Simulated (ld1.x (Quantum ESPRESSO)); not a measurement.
# Cs: generating and testing a TM potential

Task: generate the file, and judge it by its errors in other configurations, its logarithmic derivatives, its ghosts and its cutoff.

Program: ld1.x (Quantum ESPRESSO) 7.5. Reference atom: PBE, scalar-relativistic, spherical and spin-unpolarised. All values are calculated.

## (1) Settings

Typed settings, in words:

* element: caesium (Cs, Z = 55)
* type: norm-conserving Troullier–Martins (Kleinman–Bylander form)
* frozen core: [Xe]
* valence charge: 1
* reference configuration: 5d0 6s0.5 6p0.5
* partial waves: 6s (bound): rc 4.15 bohr; 5d (bound, empty): rc 4.20 bohr; 6p (bound): rc 4.00 bohr
* local potential: the p channel
* core correction: not asked for

An earlier all-electron run gives the scale for the radii.

All-electron outer shells of the reference configuration (PBE, scalar-relativistic, ld1.x):

```json
{"shell": "5s", "level (eV)": "-27.38", "outermost node (bohr)": "0.82", "outermost maximum (bohr)": "1.54"}
{"shell": "5p", "level (eV)": "-14.15", "outermost node (bohr)": "0.89", "outermost maximum (bohr)": "1.79"}
{"shell": "6s", "level (eV)": "-2.41", "outermost node (bohr)": "2.10", "outermost maximum (bohr)": "4.68"}
{"shell": "6p", "level (eV)": "-1.04", "outermost node (bohr)": "2.60", "outermost maximum (bohr)": "6.81"}
{"shell": "5d", "level (eV)": "-0.76", "outermost node (bohr)": "1.06", "outermost maximum (bohr)": "3.21"}
```

## (2) Generating the potential

Input file Cs.in:

```
 &input
   title='Cs', zed=55., rel=1, dft='PBE', iswitch=3,
   config='[Xe] 5d0 6s0.5 6p0.5',
   nld=3, rlderiv=4.55, eminld=-2.0, emaxld=5.0, deld=0.02
 /
 &inputp
   pseudotype=2, tm=.true., lloc=1,
   nlcc=.false.,
   file_pseudopw='Cs.UPF', file_wfcaegen='ae.wfc', file_wfcncgen='nc.wfc', file_beta='beta', file_chi='chi'
 /
3
6S  1  0   0.50   0.00  4.15  4.15  0.0
5D  3  2   0.00   0.00  4.20  4.20  0.0
6P  2  1   0.50   0.00  4.00  4.00  0.0
 &test
   configts(1)='5d0 6s0.5 6p0.5'
 /
```

On the command line:

```sh
$ ld1.x < Cs.in > Cs.out
```

What the program wrote to Cs.out (without the banner and most projector matrices):

```text
     Program LD1 v.7.5
     --------------------------- All-electron run ----------------------------

     Cs
     scalar relativistic calculation

     atomic number is 55.00
     dft =PBE   lsd =0 sic =0 latt =0  beta=0.20 tr2=1.0E-14
     Exchange-correlation= PBE
                           (   1   4   3   4   0   0   0)
     mesh =1251 r(mesh) = 101.25750 a.u. xmin = -7.00 dx = 0.01250
     1 Ry =  13.60569312 eV, c = 137.03599908

     n l     nl                  e(Ry)          e(Ha)          e(eV)
     1 0     1S 1( 2.00)     -2631.3110     -1315.6555    -35800.8103
     2 0     2S 1( 2.00)      -412.7871      -206.3936     -5616.2547
     2 1     2P 1( 6.00)      -370.2816      -185.1408     -5037.9384
     3 0     3S 1( 2.00)       -85.8542       -42.9271     -1168.1060
     3 1     3P 1( 6.00)       -72.1776       -36.0888      -982.0256
     4 0     4S 1( 2.00)       -16.2391        -8.1196      -220.9446
     4 1     4P 1( 6.00)       -11.8673        -5.9337      -161.4629
     3 2     3D 1(10.00)       -52.1094       -26.0547      -708.9845
     5 0     5S 1( 2.00)        -2.0123        -1.0061       -27.3784
     5 1     5P 1( 6.00)        -1.0400        -0.5200       -14.1494
     4 2     4D 1(10.00)        -5.5050        -2.7525       -74.8997
     5 2     5D 1( 0.00)        -0.0558        -0.0279        -0.7592
     6 0     6S 1( 0.50)        -0.1773        -0.0886        -2.4121
     6 1     6P 1( 0.50)        -0.0766        -0.0383        -1.0418

     final scf error:  6.6E-15 reached in  31 iterations

     Etot =  -15573.817686 Ry,   -7786.908843 Ha, -211892.584191 eV

     Ekin =   16409.287871 Ry,    8204.643935 Ha,  223259.735133 eV
     Encl =  -37685.459931 Ry,  -18842.729966 Ha, -512736.803025 eV
     Eh   =    6086.309364 Ry,    3043.154682 Ha,   82808.457454 eV
     Exc  =    -383.954989 Ry,    -191.977494 Ha,   -5223.973753 eV

     normalization and overlap integrals

     s(1S/1S) =  1.000000  <r> =   0.0261  <r2> =    0.0009  r(max) =   0.0169
     s(2S/2S) =  1.000000  <r> =   0.1121  <r2> =    0.0148  r(max) =   0.0947
     s(2P/2P) =  1.000000  <r> =   0.0982  <r2> =    0.0118  r(max) =   0.0765
     s(3S/3S) =  1.000000  <r> =   0.2990  <r2> =    0.1022  r(max) =   0.2739
     s(3P/3P) =  1.000000  <r> =   0.2970  <r2> =    0.1023  r(max) =   0.2672
     s(4S/4S) =  1.000000  <r> =   0.6947  <r2> =    0.5447  r(max) =   0.6409
     s(4P/4P) =  1.000000  <r> =   0.7394  <r2> =    0.6221  r(max) =   0.6738
     s(3D/3D) =  1.000000  <r> =   0.2736  <r2> =    0.0884  r(max) =   0.2215
     s(5S/5S) =  1.000000  <r> =   1.7405  <r2> =    3.4152  r(max) =   1.5375
     s(5P/5P) =  1.000000  <r> =   2.0822  <r2> =    4.9482  r(max) =   1.7863
     s(4D/4D) =  1.000000  <r> =   0.8366  <r2> =    0.8151  r(max) =   0.7172
     s(5D/5D) =  1.000000  <r> =   5.7105  <r2> =   42.1156  r(max) =   3.2145
     s(6S/6S) =  1.000000  <r> =   5.6518  <r2> =   36.4824  r(max) =   4.6770
     s(6P/6P) =  1.000000  <r> =   7.9540  <r2> =   72.0364  r(max) =   6.8051

     ------------------------ End of All-electron run ------------------------

     --------------------- Generating NC pseudopotential ---------------------

      Generating local pot.: lloc=1, matching radius rcloc =   4.0000

      Wfc   6S  rcut= 4.127  Using Troullier-Martins method

      Wfc   5D  rcut= 4.232  Using Troullier-Martins method

     ------------------- End of pseudopotential generation -------------------

     [... the all-electron block is printed once more ...]


     Computing logarithmic derivative in   4.53324
     Computing logarithmic derivative in   4.53324
     Computing the partial wave expansion
     R is outside the sphere for l=    0 j= 0.00
       no projector for channel:   1
     R is outside the sphere for l=    2 j= 0.00

     ---------------------- Testing the pseudopotential ----------------------

     Cs
     scalar relativistic calculation

     atomic number is 55.00   valence charge is  1.00
     dft =PBE   lsd =0 sic =0 latt =0  beta=0.20 tr2=1.0E-14
     mesh =1251 r(mesh) = 101.25750 xmin = -7.00 dx = 0.01250

     n l     nl             e AE (Ry)        e PS (Ry)    De AE-PS (Ry)
     3 2     5D   1( 0.00)       -0.05580       -0.05580       -0.00000
     1 0     6S   1( 0.50)       -0.17728       -0.17728        0.00000
     2 1     6P   1( 0.50)       -0.07657       -0.07660        0.00003

     eps = 4.9E-15  iter = 55

     Etot =  -15573.817686 Ry,   -7786.908843 Ha, -211892.584191 eV
     Etotps =    -0.221818 Ry,      -0.110909 Ha,      -3.017989 eV

     Ekin =       0.096422 Ry,       0.048211 Ha,       1.311883 eV
     Encl =      -0.271805 Ry,      -0.135902 Ha,      -3.698095 eV
     Ehrt =       0.132893 Ry,       0.066447 Ha,       1.808102 eV
     Ecxc =      -0.129108 Ry,      -0.064554 Ha,      -1.756598 eV
     Epseu=      -0.050220 Ry,      -0.025110 Ha,      -0.683282 eV

     ---------------------- End of pseudopotential test ----------------------
```

Wall time 1.7 s (1 thread of Neoverse-V1, shared host). (Generation and the later configuration tests together.)

All-electron and pseudo partial waves u(r) = r·R(r), from the program's wave files:

```
r (bohr)    6p AE   6p PS    5d AE   5d PS
   0.210  -0.0530  0.0052   0.0833  0.0010
   0.420   0.0443  0.0197  -0.0774  0.0075
   0.630   0.0763  0.0400  -0.1472  0.0240
   0.840   0.0134  0.0617  -0.0977  0.0527
   1.050  -0.0634  0.0802  -0.0026  0.0933
   1.260  -0.1174  0.0925   0.0953  0.1431
   1.470  -0.1420  0.0978   0.1803  0.1973
   1.680  -0.1418  0.0975   0.2484  0.2506
   1.890  -0.1234  0.0941   0.3001  0.2982
   2.100  -0.0930  0.0904   0.3376  0.3371
   2.310  -0.0558  0.0884   0.3637  0.3658
   2.520  -0.0153  0.0897   0.3810  0.3848
   2.730   0.0259  0.0956   0.3916  0.3957
   2.940   0.0663  0.1069   0.3972  0.4006
   3.150   0.1049  0.1245   0.3993  0.4016
   3.360   0.1410  0.1481   0.3990  0.4001
   3.570   0.1745  0.1760   0.3969  0.3973
   3.780   0.2051  0.2052   0.3935  0.3935
   3.990   0.2330  0.2330   0.3891  0.3891
   4.200   0.2580  0.2580   0.3840  0.3840
   4.410   0.2804  0.2804   0.3785  0.3785
   4.620   0.3005  0.3005   0.3729  0.3729
   4.830   0.3183  0.3183   0.3672  0.3672
   5.040   0.3342  0.3342   0.3618  0.3618
   5.250   0.3481  0.3481   0.3565  0.3565
   5.460   0.3602  0.3602   0.3511  0.3511
```

## (3) Configuration tests

Input file Cs.test.in:

```
 &input
   title='Cs', zed=55., rel=1, dft='PBE', iswitch=2,
   config='[Xe] 5d0 6s0.5 6p0.5'
 /
 &test
   file_pseudo='Cs.UPF', nconf=6,
   configts(1)='5d0 6s0.5 6p0.5',
   configts(2)='5d0 6s1 6p0',
   configts(3)='5d0 6s0.5 6p0',
   configts(4)='5d0 6s0 6p1',
   configts(5)='5d0.5 6s0.5 6p0',
   configts(6)='5d1 6s0 6p0'
 /
```

On the command line:

```sh
$ ld1.x < Cs.test.in > Cs.test.out
```

Cs.test.out, the pseudopotential blocks:

```text
     ---------------------- Testing the pseudopotential ----------------------

     Cs
     scalar relativistic calculation

     atomic number is 55.00   valence charge is  1.00
     dft =PBE   lsd =0 sic =0 latt =0  beta=0.20 tr2=1.0E-14
     mesh =1251 r(mesh) = 101.25750 xmin = -7.00 dx = 0.01250

     n l     nl             e AE (Ry)        e PS (Ry)    De AE-PS (Ry)
     3 2     5D   1( 0.00)       -0.05580       -0.05580       -0.00000
     1 0     6S   1( 0.50)       -0.17728       -0.17728        0.00000
     2 1     6P   1( 0.50)       -0.07657       -0.07660        0.00003

     eps = 5.8E-15  iter = 60

     Etot =  -15573.817686 Ry,   -7786.908843 Ha, -211892.584191 eV
     Etotps =    -0.221818 Ry,      -0.110909 Ha,      -3.017989 eV

     Ekin =       0.096422 Ry,       0.048211 Ha,       1.311883 eV
     Encl =      -0.271805 Ry,      -0.135902 Ha,      -3.698095 eV
     Ehrt =       0.132893 Ry,       0.066447 Ha,       1.808102 eV
     Ecxc =      -0.129108 Ry,      -0.064554 Ha,      -1.756598 eV
     Epseu=      -0.050220 Ry,      -0.025110 Ha,      -0.683282 eV

     ---------------------- End of pseudopotential test ----------------------

     ---------------------- Testing the pseudopotential ----------------------

     Cs
     [...]
     n l     nl             e AE (Ry)        e PS (Ry)    De AE-PS (Ry)
     3 2     5D   1( 0.00)       -0.02820       -0.03273        0.00452
     1 0     6S   1( 1.00)       -0.15333       -0.15710        0.00377
     2 1     6P   1( 0.00)       -0.05427       -0.05190       -0.00237

     eps = 7.3E-15  iter = 18

     Etot =  -15573.867606 Ry,   -7786.933803 Ha, -211893.263388 eV
     Etotps =    -0.273445 Ry,      -0.136722 Ha,      -3.720405 eV
     dEtot_ae =      -0.049920 Ry
     dEtot_ps =      -0.051627 Ry,   Delta E=       0.001707 Ry

     [...]
     ---------------------- End of pseudopotential test ----------------------

     ---------------------- Testing the pseudopotential ----------------------

     Cs
     [...]
     n l     nl             e AE (Ry)        e PS (Ry)    De AE-PS (Ry)
     3 2     5D   1( 0.00)       -0.16437       -0.16320       -0.00117
     1 0     6S   1( 0.50)       -0.28179       -0.28089       -0.00090
     2 1     6P   1( 0.00)       -0.15685       -0.15362       -0.00323

     eps = 8.8E-15  iter = 30

     Etot =  -15573.759516 Ry,   -7786.879758 Ha, -211891.792741 eV
     Etotps =    -0.163838 Ry,      -0.081919 Ha,      -2.229128 eV
     dEtot_ae =       0.058170 Ry
     dEtot_ps =       0.057980 Ry,   Delta E=       0.000190 Ry

     [...]
     ---------------------- End of pseudopotential test ----------------------

     ---------------------- Testing the pseudopotential ----------------------

     Cs
     [...]
     n l     nl             e AE (Ry)        e PS (Ry)    De AE-PS (Ry)
     3 2     5D   1( 0.00)       -0.08136       -0.06374       -0.01763  !
     1 0     6S   1( 0.00)       -0.19841       -0.18317       -0.01524  !
     2 1     6P   1( 1.00)       -0.09521       -0.09349       -0.00172

     eps = 2.8E-15  iter = 29

     Etot =  -15573.766826 Ry,   -7786.883413 Ha, -211891.892202 eV
     Etotps =    -0.173946 Ry,      -0.086973 Ha,      -2.366656 eV
     dEtot_ae =       0.050860 Ry
     dEtot_ps =       0.047872 Ry,   Delta E=       0.002988 Ry

     [...]
     ---------------------- End of pseudopotential test ----------------------

     ---------------------- Testing the pseudopotential ----------------------

     Cs
     [...]
     n l     nl             e AE (Ry)        e PS (Ry)    De AE-PS (Ry)
     3 2     5D   1( 0.50)       -0.03437       -0.03955        0.00518  !
     1 0     6S   1( 0.50)       -0.15736       -0.15135       -0.00601  !
     2 1     6P   1( 0.00)       -0.06101       -0.01830       -0.04271  !

     eps = 8.1E-16  iter = 23

     Etot =  -15573.805662 Ry,   -7786.902831 Ha, -211892.420588 eV
     Etotps =    -0.215246 Ry,      -0.107623 Ha,      -2.928567 eV
     dEtot_ae =       0.012025 Ry
     dEtot_ps =       0.006572 Ry,   Delta E=       0.005452 Ry

     [...]
     ---------------------- End of pseudopotential test ----------------------

     ---------------------- Testing the pseudopotential ----------------------

     Cs
     [...]
     n l     nl             e AE (Ry)        e PS (Ry)    De AE-PS (Ry)
     3 2     5D   1( 1.00)       -0.04236       -0.03776       -0.00460
     1 0     6S   1( 0.00)       -0.16297       -0.13967       -0.02330  !
     2 1     6P   1( 0.00)       -0.06929       -0.04880       -0.02048  !

     eps = 6.8E-15  iter = 27

     Etot =  -15573.744747 Ry,   -7786.872374 Ha, -211891.591804 eV
     Etotps =    -0.161719 Ry,      -0.080860 Ha,      -2.200303 eV
     dEtot_ae =       0.072939 Ry
     dEtot_ps =       0.060099 Ry,   Delta E=       0.012840 Ry

     [...]
     ---------------------- End of pseudopotential test ----------------------
```

The tests as a table, with energies relative to 5d0 6s0.5 6p0.5.

| valence configuration | charge | ΔE all-electron (eV) | error AE − PS (meV) |
| --- | --- | --- | --- |
| 5d0 6s1 6p0 | 0 | -0.679 | +23 |
| 5d0 6s0.5 6p0 | +0.5 | 0.791 | +2.6 |
| 5d0 6s0 6p1 | 0 | 0.692 | +41 |
| 5d0.5 6s0.5 6p0 | 0 | 0.164 | +74 |
| 5d1 6s0 6p0 | 0 | 0.992 | +175 |

## (4) Does it scatter like the atom?

Taken from the files of the generation run. The phase is arctan(r·u′/u) with u = r·R, unwrapped, with energies in Ry. A pole is an energy at which the radial function vanishes at the test radius. The pseudo phase is shifted by a multiple of π to meet the all-electron one at the reference energy. Levels narrower than the energy grid can be missing from the poles. The last column is the largest difference on the grid between −1 and +1 Ry.

```tsv
channel	radius (bohr)	reference (Ry)	poles AE	poles PS	window around the reference with phases within 0.05 rad (Ry)	largest difference near zero (rad)
s	4.53	-0.18	0.67, 3.80	0.68, 2.96	-2.0 to 1.7	0.003
p	4.53	-0.08	-1.01, 1.26, 4.55	0.29, 2.07, 4.74	-0.8 to 0.0	2.758
d	4.53	-0.06	0.26, 2.41	0.30, 3.22	below 0.5	0.215
```

Phases (rad) along the scan:

| E (Ry) | p AE | p PS | s AE | s PS |
| --- | --- | --- | --- | --- |
| -2.00 | 1.401 | -1.735 | 1.495 | 1.404 |
| -1.52 | 1.363 | -1.760 | 1.369 | 1.368 |
| -1.04 | -1.332 | -1.801 | 1.306 | 1.306 |
| -0.56 | -1.853 | -1.881 | 1.125 | 1.125 |
| -0.08 | -2.155 | -2.155 | -0.530 | -0.530 |
| 0.40 | -4.075 | -5.160 | -1.469 | -1.468 |
| 0.88 | -4.604 | -7.362 | -1.626 | -1.623 |
| 1.36 | -4.734 | -7.710 | -1.754 | -1.754 |
| 1.84 | -4.831 | -7.819 | -2.149 | -2.324 |
| 2.32 | -5.019 | -7.889 | -4.238 | -4.474 |
| 2.80 | -6.713 | -7.979 | -4.569 | -4.677 |
| 3.28 | -7.643 | -8.410 | -4.659 | -4.777 |
| 3.76 | -7.771 | -10.770 | -4.709 | -4.943 |
| 4.24 | -7.827 | -10.934 | -4.750 | -6.758 |
| 4.72 | -7.867 | -10.993 | -4.798 | -7.656 |

## (5) Cutoff and ghost test in a Bessel basis

A separate test, outside the generator: the pseudo-atom's Hamiltonian at the reference potential is diagonalised in spherical Bessel functions j_l(qr) that vanish at 20 bohr, with q² up to the cutoff.

All-electron valence levels (Ry): 6s -0.1773, 5d -0.0558, 6p -0.0766. The lowest levels of each channel (Ry) by cutoff; the last column sums, over occupied levels, occupation times the distance from the level at 400 Ry. A positive value at high cutoff is not a bound level.

```csv
cutoff (Ry),s #1,s #2,d #1,p #1,f #1,Σ f·Δε (mRy)
6,-2.2670,-0.1772,-0.0520,-0.0751,0.0571,0.5
8,-2.2894,-0.1772,-0.0554,-0.0758,0.0571,0.2
10,-2.2946,-0.1773,-0.0556,-0.0759,0.0571,0.1
400,-2.3016,-0.1773,-0.0556,-0.0761,0.0571,0.0
```

The sum stays within 10 mRy from 6 Ry or less and within 1 mRy from 6 Ry or less. The sum leaves out empty levels, which can need more. Ghost test: ghost state, bound below the all-electron valence or empty levels of the same l: s at -31.3 eV.

## (6) Results

| quantity | value |
| --- | --- |
| cutoffs for 10 and 1 mRy, occupied levels | 6 Ry or less and 6 Ry or less |
| bound ghosts | s at -31.31 eV |
| largest test error (AE − PS) | +175 meV, for 5d1 6s0 6p0 |
| largest phase difference near zero energy, channels read | 2.758 rad |

**Reading.** It has a bound ghost (s), a state that the atom doesn't have, and that rules the file out. By total energies transferability is poor: the largest error is 175 meV on 1.0 eV, for 5d1 6s0 6p0. The potential is soft on the atom at that tolerance: the looser tolerance needs 6 Ry or less. Of the channels read, p scatters worst near zero energy, by up to 2.76 rad. The pseudo curves have a pole with no partner nearby in the atom's: p at 0.29 Ry. At positive energy that is a spurious or a displaced resonance. All of this concerns the isolated atom, not yet a solid.
